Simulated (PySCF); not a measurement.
# C3N3Tl (Tl(CN)3): the cost of one run

Program: PySCF 2.14.0. Level of theory: PBE0, Tl def2-SVP with ECP60, C def2-SVP, N def2-SVP; scalar-relativistic core potentials, no spin–orbit coupling. These are calculated values, not measurements.

1 further run of the same task is left out (for a known fault of the program).

## (1) The system as given

7 atoms, charge 0, spin multiplicity 1.

Bond lengths: Tl1–C2 2.232 Å, Tl1–C4 2.232 Å, Tl1–C6 2.233 Å, C2–N3 1.170 Å, C4–N5 1.170 Å, C6–N7 1.170 Å. Angles: C2–Tl1–C4 120.0°, C2–Tl1–C6 120.0°, C4–Tl1–C6 120.0°, Tl1–C2–N3 180.0°, Tl1–C4–N5 180.0°, Tl1–C6–N7 180.0°.

As a file:

```
atom    x (Å)    y (Å)   z (Å)
 Tl1   0.0000   0.0000  0.0000
  C2   2.2325   0.0000  0.0000
  N3   3.4025   0.0000  0.0000
  C4  -1.1162   1.9334  0.0000
  N5  -1.7012   2.9467  0.0000
  C6  -1.1163  -1.9334  0.0000
  N7  -1.7013  -2.9467  0.0000
```

Formal oxidation states: Tl +3.

## (2) SCF at the start, singlet

run.py (the lines that set the calculation)

```python
mol = gto.M(atom='''
Tl     0.00000     0.00000     0.00000
C      2.23250     0.00000     0.00000
N      3.40250     0.00000     0.00000
C     -1.11620     1.93340     0.00000
N     -1.70120     2.94670     0.00000
C     -1.11630    -1.93340     0.00000
N     -1.70130    -2.94670     0.00000''',
    basis={'Tl': 'def2-SVP', 'C': 'def2-SVP', 'N': 'def2-SVP'},
    ecp={'Tl': 'def2-SVP'},
    charge=0, spin=0)
mf = dft.RKS(mol, xc='PBE0')
mf.grids.atom_grid = (50, 194)
mf = mf.density_fit()  # fitting sets: Tl def2-universal-JKFIT, C def2-universal-JKFIT, N def2-universal-JKFIT
mf.conv_tol = 1e-08; mf.max_cycle = 55
mf.kernel(dm0)  # dm0: free metal ions and neutral atoms
```

The run is started by

```console
OMP_NUM_THREADS=2 python run.py
```

**Question.** How long does this run take on 2 threads of Intel Xeon Platinum 8559C (Emerald Rapids), shared host, and how much memory does it need?

About 2.4 s, with a peak of 0.5 GiB.
